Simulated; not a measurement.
# interstitial Ti in Si: molecular dynamics, part 3 of 3

The plan is to see whether the interstitial stays in its void or moves on. The start is relaxed first. Runs: 180 steps of 3 fs under a Langevin thermostat at 900 K; 250 steps of 3 fs under a Nosé-Hoover thermostat at 1260 K. The host cell (diamond) has 16 atoms; the extra atom is the last.

DFT PBE, plane waves, PAW, scalar-relativistic, no spin polarisation. Earlier steps stand in the parts before.

## Step 10: The trajectory

The trajectory, every 10 steps (energies from step 0); msd is the mean square displacement from the start, the centre of mass held:

| time (fs) | T (K) | potential energy change (meV/atom) | conserved energy change (meV/atom) | msd Si (Å²) | msd Ti (Å²) |
| --- | --- | --- | --- | --- | --- |
| 0.0 | 1260 | 0.0 | 0.00 | 0.000 | 0.000 |
| 30.0 | 1134 | 16.2 | -0.05 | 0.058 | 0.018 |
| 60.0 | 979 | 40.4 | 0.57 | 0.134 | 0.123 |
| 90.0 | 889 | 60.4 | 0.59 | 0.212 | 0.198 |
| 120.0 | 1170 | 44.8 | 0.31 | 0.287 | 0.072 |
| 150.0 | 1208 | 65.6 | 0.62 | 0.334 | 0.029 |
| 180.0 | 1393 | 68.6 | 0.93 | 0.363 | 0.049 |
| 210.0 | 1281 | 95.5 | 1.21 | 0.377 | 0.079 |
| 240.0 | 1243 | 106.7 | 1.33 | 0.416 | 0.021 |
| 270.0 | 1058 | 131.1 | 1.42 | 0.480 | 0.008 |
| 300.0 | 941 | 147.0 | 1.13 | 0.502 | 0.017 |
| 330.0 | 1349 | 103.1 | 1.08 | 0.443 | 0.031 |
| 360.0 | 1046 | 146.3 | 1.60 | 0.395 | 0.052 |
| 390.0 | 1491 | 96.2 | 1.17 | 0.383 | 0.093 |
| 420.0 | 1247 | 123.5 | 0.86 | 0.378 | 0.177 |
| 450.0 | 1412 | 101.4 | 0.34 | 0.393 | 0.121 |
| 480.0 | 1414 | 100.4 | 0.61 | 0.393 | 0.051 |
| 510.0 | 1221 | 121.8 | 1.00 | 0.392 | 0.017 |
| 540.0 | 1268 | 111.4 | 0.77 | 0.340 | 0.164 |
| 570.0 | 1560 | 66.1 | 0.31 | 0.314 | 0.184 |
| 600.0 | 1522 | 53.7 | 0.07 | 0.293 | 0.238 |
| 630.0 | 938 | 101.7 | 0.86 | 0.309 | 0.326 |
| 660.0 | 825 | 103.4 | 0.90 | 0.344 | 0.239 |
| 690.0 | 742 | 106.4 | 0.80 | 0.342 | 0.108 |
| 720.0 | 1173 | 53.7 | 0.39 | 0.297 | 0.098 |
| 750.0 | 1066 | 71.0 | 0.71 | 0.260 | 0.175 |

time (fs), T (K) and a bar:
```
      0.0       1260 ####################
     33.0       1230 ###################
     66.0       1043 ###########
     99.0        989 ########
    129.0       1100 #############
    162.0       1399 ##########################
    195.0       1304 ######################
    228.0       1470 #############################
    261.0       1322 #######################
    294.0       1057 ###########
    327.0       1267 ####################
    360.0       1046 ###########
    390.0       1491 ##############################
    423.0       1181 #################
    456.0       1370 #########################
    489.0       1246 ###################
    522.0       1323 #######################
    555.0       1294 #####################
    588.0       1074 ############
    621.0       1249 ####################
    651.0        799 
    684.0        855 ##
    717.0       1106 #############
    750.0       1066 ############
```

Pair distribution over the second half of the run:

| r (Å) | g Si–Si | g Si–Ti |
| --- | --- | --- |
| 0.68 | 0.00 | 0.00 |
| 0.84 | 0.00 | 0.00 |
| 1.00 | 0.00 | 0.00 |
| 1.16 | 0.00 | 0.00 |
| 1.32 | 0.00 | 0.00 |
| 1.48 | 0.00 | 0.00 |
| 1.64 | 0.00 | 0.00 |
| 1.80 | 0.00 | 0.00 |
| 1.96 | 0.02 | 0.00 |
| 2.12 | 0.64 | 0.05 |
| 2.28 | 2.84 | 0.58 |
| 2.44 | 2.54 | 4.01 |
| 2.60 | 1.02 | 4.50 |
| 2.76 | 0.29 | 2.81 |
| 2.92 | 0.10 | 1.12 |
| 3.08 | 0.13 | 0.36 |

First peaks of g(r) that rise above 1 (not always the tallest), and, where a minimum follows, the mean number of second-named atoms round a first-named one up to the next minimum:

| pair | peak (Å) | height | minimum (Å) | neighbours |
| --- | --- | --- | --- | --- |
| Si–Si | 2.36 | 3.1 | - | - |
| Si–Ti | 2.52 | 5.0 | - | - |

Maxima of the velocity power spectrum (cm⁻¹, relative height; resolution about 89 cm⁻¹): 80 (98), 340 (100), 440 (90).

## Step 11: Frames from the trajectory

Positions (Å) and forces (eV/Å):

```xyz
17
Lattice="0.000 5.430 5.430 5.430 0.000 5.430 5.430 5.430 0.000" Properties=species:S:1:pos:R:3:forces:R:3 pbc="T T T" time_fs=126.0 T=1104 dE=0.9831
Si   -0.111    0.396   -0.134    1.151   -1.221    0.562
Si    1.584    1.379    1.252    0.075    0.150   -1.033
Si    2.906    2.885   -0.155   -1.734   -2.202   -0.748
Si    4.300    3.946    1.093    2.187    1.595    0.719
Si    3.145    0.137    2.501   -0.198    0.183   -0.073
Si    4.230    1.813    3.866   -3.485   -2.062    2.210
Si    5.622    2.759    2.669    2.365    1.186   -3.492
Si    7.094    4.211    3.755    0.244    0.519    0.274
Si    0.012    2.606    2.361   -0.133    0.671    1.817
Si    1.116    4.378    3.793    0.316   -1.070   -0.287
Si    3.056    5.136    2.568   -1.565    0.552    0.700
Si    4.028    6.486    4.190    0.934    0.202   -0.365
Si    2.468    2.859    5.195    0.251    0.399   -0.980
Si    4.105    4.062    6.379   -0.640   -0.220    0.650
Si    5.693    5.120    5.224    0.249    1.940    0.234
Si    7.116    6.539    6.549   -1.627   -1.250   -0.545
Ti    8.260    7.945    7.955    1.609    0.628    0.357
17
Lattice="0.000 5.430 5.430 5.430 0.000 5.430 5.430 5.430 0.000" Properties=species:S:1:pos:R:3:forces:R:3 pbc="T T T" time_fs=249.0 T=1411 dE=1.4702
Si    0.173   -0.309   -0.177    1.624    2.968   -1.599
Si    1.451    1.402    1.125   -1.036    0.453   -0.549
Si    3.206    2.401   -0.155   -0.676   -0.185   -0.476
Si    4.412    3.952    1.141   -1.742   -1.421    1.599
Si    2.320   -0.119    2.541    2.174    0.429    0.358
Si    4.006    1.006    3.986    0.464    0.690   -0.376
Si    5.520    2.722    2.760   -1.180   -0.260    1.589
Si    6.977    4.127    4.351   -0.097   -0.986    0.517
Si    0.240    2.891    2.671    0.824   -0.971    0.528
Si    1.959    4.397    3.925   -0.463   -0.998   -0.658
Si    2.514    5.348    1.715    0.105   -0.059    0.910
Si    4.119    6.307    3.387   -0.242    0.914    0.090
Si    3.156    2.803    5.303    0.096    0.493    0.036
Si    4.567    4.419    6.876   -1.950   -0.404   -0.212
Si    5.417    5.606    5.131    0.338    0.744    0.224
Si    6.604    7.291    6.391   -0.125   -1.018   -1.510
Ti    8.098    8.219    8.035    1.885   -0.390   -0.469
17
Lattice="0.000 5.430 5.430 5.430 0.000 5.430 5.430 5.430 0.000" Properties=species:S:1:pos:R:3:forces:R:3 pbc="T T T" time_fs=375.0 T=1618 dE=1.3328
Si    0.291   -0.368   -0.162    0.143    0.302   -1.998
Si    1.625    0.919    1.089    0.476    1.013    1.460
Si    3.156    2.260   -0.130   -0.162    0.846    0.265
Si    3.930    4.315    0.894   -0.231   -1.857    0.893
Si    2.786    0.045    3.065   -0.968   -0.829   -1.144
Si    4.443    1.256    3.951    0.777    1.093    0.820
Si    5.539    3.032    2.671   -1.417    0.260    0.704
Si    6.915    3.870    4.478    0.189    0.469    0.002
Si    0.087    2.457    2.163    0.546    1.041   -0.010
Si    1.434    4.008    3.483    0.228   -0.934    0.824
Si    2.767    5.600    2.384   -1.549   -0.272   -0.855
Si    4.359    6.472    3.638    0.272    0.818   -0.160
Si    2.908    2.704    5.121    1.029    1.360   -0.617
Si    4.053    4.371    6.655    0.545   -0.441   -0.744
Si    5.643    5.711    5.242    0.013   -1.448    1.738
Si    6.501    7.585    6.264   -0.155   -1.023    0.001
Ti    8.217    8.223    8.130    0.264   -0.396   -1.179
17
Lattice="0.000 5.430 5.430 5.430 0.000 5.430 5.430 5.430 0.000" Properties=species:S:1:pos:R:3:forces:R:3 pbc="T T T" time_fs=501.0 T=1234 dE=2.0552
Si    0.192    0.387   -0.144   -0.686   -2.127    0.171
Si    1.714    1.273    1.316   -0.063    0.706   -1.427
Si    3.045    2.473   -0.317   -0.645    0.262    0.641
Si    4.068    3.826    1.272   -0.303    2.198   -2.421
Si    3.223    0.236    2.574    0.586   -0.323    1.348
Si    4.256    1.851    4.151    0.196   -0.919   -0.907
Si    5.540    2.802    2.444    1.159   -0.340    1.795
Si    7.169    4.234    3.738   -2.188    1.693    2.808
Si    0.055    2.472    2.267   -1.119    1.493    1.153
Si    1.075    4.225    3.683    0.180    0.275   -0.488
Si    2.942    5.315    2.562   -1.338    0.686    0.427
Si    4.428    6.414    4.005    0.437   -0.212   -0.295
Si    2.407    2.841    5.019   -0.631   -0.118    0.324
Si    3.699    4.292    6.229    1.236    0.057    0.167
Si    5.906    4.884    5.748   -0.182   -0.922   -1.521
Si    6.695    6.800    6.527    1.137    0.077    0.322
Ti    8.229    8.172    7.975    2.223   -2.484   -2.097
17
Lattice="0.000 5.430 5.430 5.430 0.000 5.430 5.430 5.430 0.000" Properties=species:S:1:pos:R:3:forces:R:3 pbc="T T T" time_fs=624.0 T=1159 dE=1.3349
Si    0.001    0.165   -0.242    0.584    1.872    0.564
Si    1.053    2.171    0.876   -0.345   -1.340    0.483
Si    3.016    2.681   -0.188   -0.161    0.998   -0.260
Si    4.442    4.088    1.060   -1.067   -0.878    1.624
Si    2.498    0.393    1.979    0.518    0.648    0.512
Si    4.119    1.340    3.722   -0.881    0.171   -0.984
Si    5.637    2.692    2.601    0.016   -1.149   -1.485
Si    7.071    4.248    3.476    0.229    0.377    1.093
Si   -0.023    3.245    2.794    0.180   -1.140   -0.558
Si    1.450    4.178    4.248    1.812   -0.470   -0.417
Si    3.107    5.221    2.807   -0.104   -0.611   -0.286
Si    4.683    6.870    4.178   -0.324   -0.008   -0.486
Si    2.889    2.556    5.307   -1.599   -0.968   -0.476
Si    3.937    4.084    6.574   -0.666    1.082    0.886
Si    5.467    5.010    5.174    1.288   -0.909   -0.668
Si    6.903    6.264    6.443    0.871    1.633    1.614
Ti    8.327    7.655    8.128   -0.349    0.692   -1.154
17
Lattice="0.000 5.430 5.430 5.430 0.000 5.430 5.430 5.430 0.000" Properties=species:S:1:pos:R:3:forces:R:3 pbc="T T T" time_fs=750.0 T=1066 dE=1.2069
Si    0.157    0.024   -0.232    1.379    1.056   -1.851
Si    1.155    1.801    0.913    1.578   -0.661   -0.174
Si    2.828    3.019   -0.466   -0.882    1.129    2.682
Si    4.478    4.152    1.080   -1.686   -2.474    1.156
Si    2.485    0.379    2.576   -0.225    0.354   -1.020
Si    4.190    1.384    3.853    0.026   -0.212    0.249
Si    5.674    2.495    2.405   -0.730   -1.164   -1.734
Si    6.560    4.134    3.531    1.592    0.499    0.199
Si   -0.062    2.717    2.582    1.098    1.469    0.112
Si    1.585    3.937    3.905   -1.204    0.209    0.253
Si    3.224    5.122    2.798    0.242    1.460   -0.215
Si    4.416    7.004    4.450    0.341   -0.989   -0.962
Si    2.861    2.632    5.327    0.125   -0.015    0.103
Si    3.828    4.517    6.554   -0.365   -1.310    0.627
Si    5.479    5.129    5.179    0.802    0.756    1.283
Si    7.168    6.322    6.529   -0.285    0.068    0.145
Ti    8.458    7.913    8.027   -1.806   -0.175   -0.853
```

On run 2: Against a set 1260 K the second half averages 1192 K with a spread of 241 K (in equilibrium 17 atoms would scatter by about 257 K, over a far longer run). The conserved energy strays from its start by at most 1.60 meV/atom, 1.1 % of the mean kinetic energy, which is good for a step of 3 fs. The atom that moves most swings out by 1.36 Å (the median distance to the nearest neighbour, bonds to H left out, is 2.28 Å), and none ends a neighbour distance from its start. The interstitial Ti17 strays up to 0.63 Å from where this run began and ends 0.46 Å from it (the host's drift taken out), so it has kept its site.

## Step 12: Summary of results

The summary covers parts 1 to 3.

| quantity | value |
| --- | --- |
| relaxation of the start | 2 moves, 0.416 eV lower |
| run 1: length | 180 steps of 3 fs |
| run 1: temperature, first and last step | 847 and 1097 K |
| run 1: temperature, second half | mean 960 K, from 661 to 1304 K |
| run 1: potential energy, second half | +124 meV/atom from this run's first step |
| run 1: mean square displacement, second half | Si 0.084, Ti 0.021 Å² |
| run 2: length | 250 steps of 3 fs |
| run 2: temperature, first and last step | 1260 and 1066 K |
| run 2: temperature, second half | mean 1192 K, from 716 to 1624 K |
| run 2: potential energy, second half | +98 meV/atom from this run's first step |
| run 2: largest change of the conserved energy | 1.60 meV/atom |
| run 2: mean square displacement, second half | Si 0.345, Ti 0.152 Å² |

Mean temperatures of the second halves: 960 K, 1192 K. In the last run: the interstitial Ti17 strays up to 0.63 Å from where this run began and ends 0.46 Å from it (the host's drift taken out), so it has kept its site. Averages from a run of 750 fs with 17 atoms are rough. Accuracy level and mesh were kept low to afford the steps.

Wall time of the runs with 17 atoms in the input: PBE relaxation, 36 s; PBE dynamics run (2 runs), 19 to 25 min each. They ran on one thread of Arm Neoverse V1. Launch command: `dft run input.yaml --threads 1 --pin off --max-ram 3072MiB --backend cpu --events-out ev --progress --plain --runs-dir out`. This isn't a like-for-like benchmark. The machines were shared, and the program was a development build.
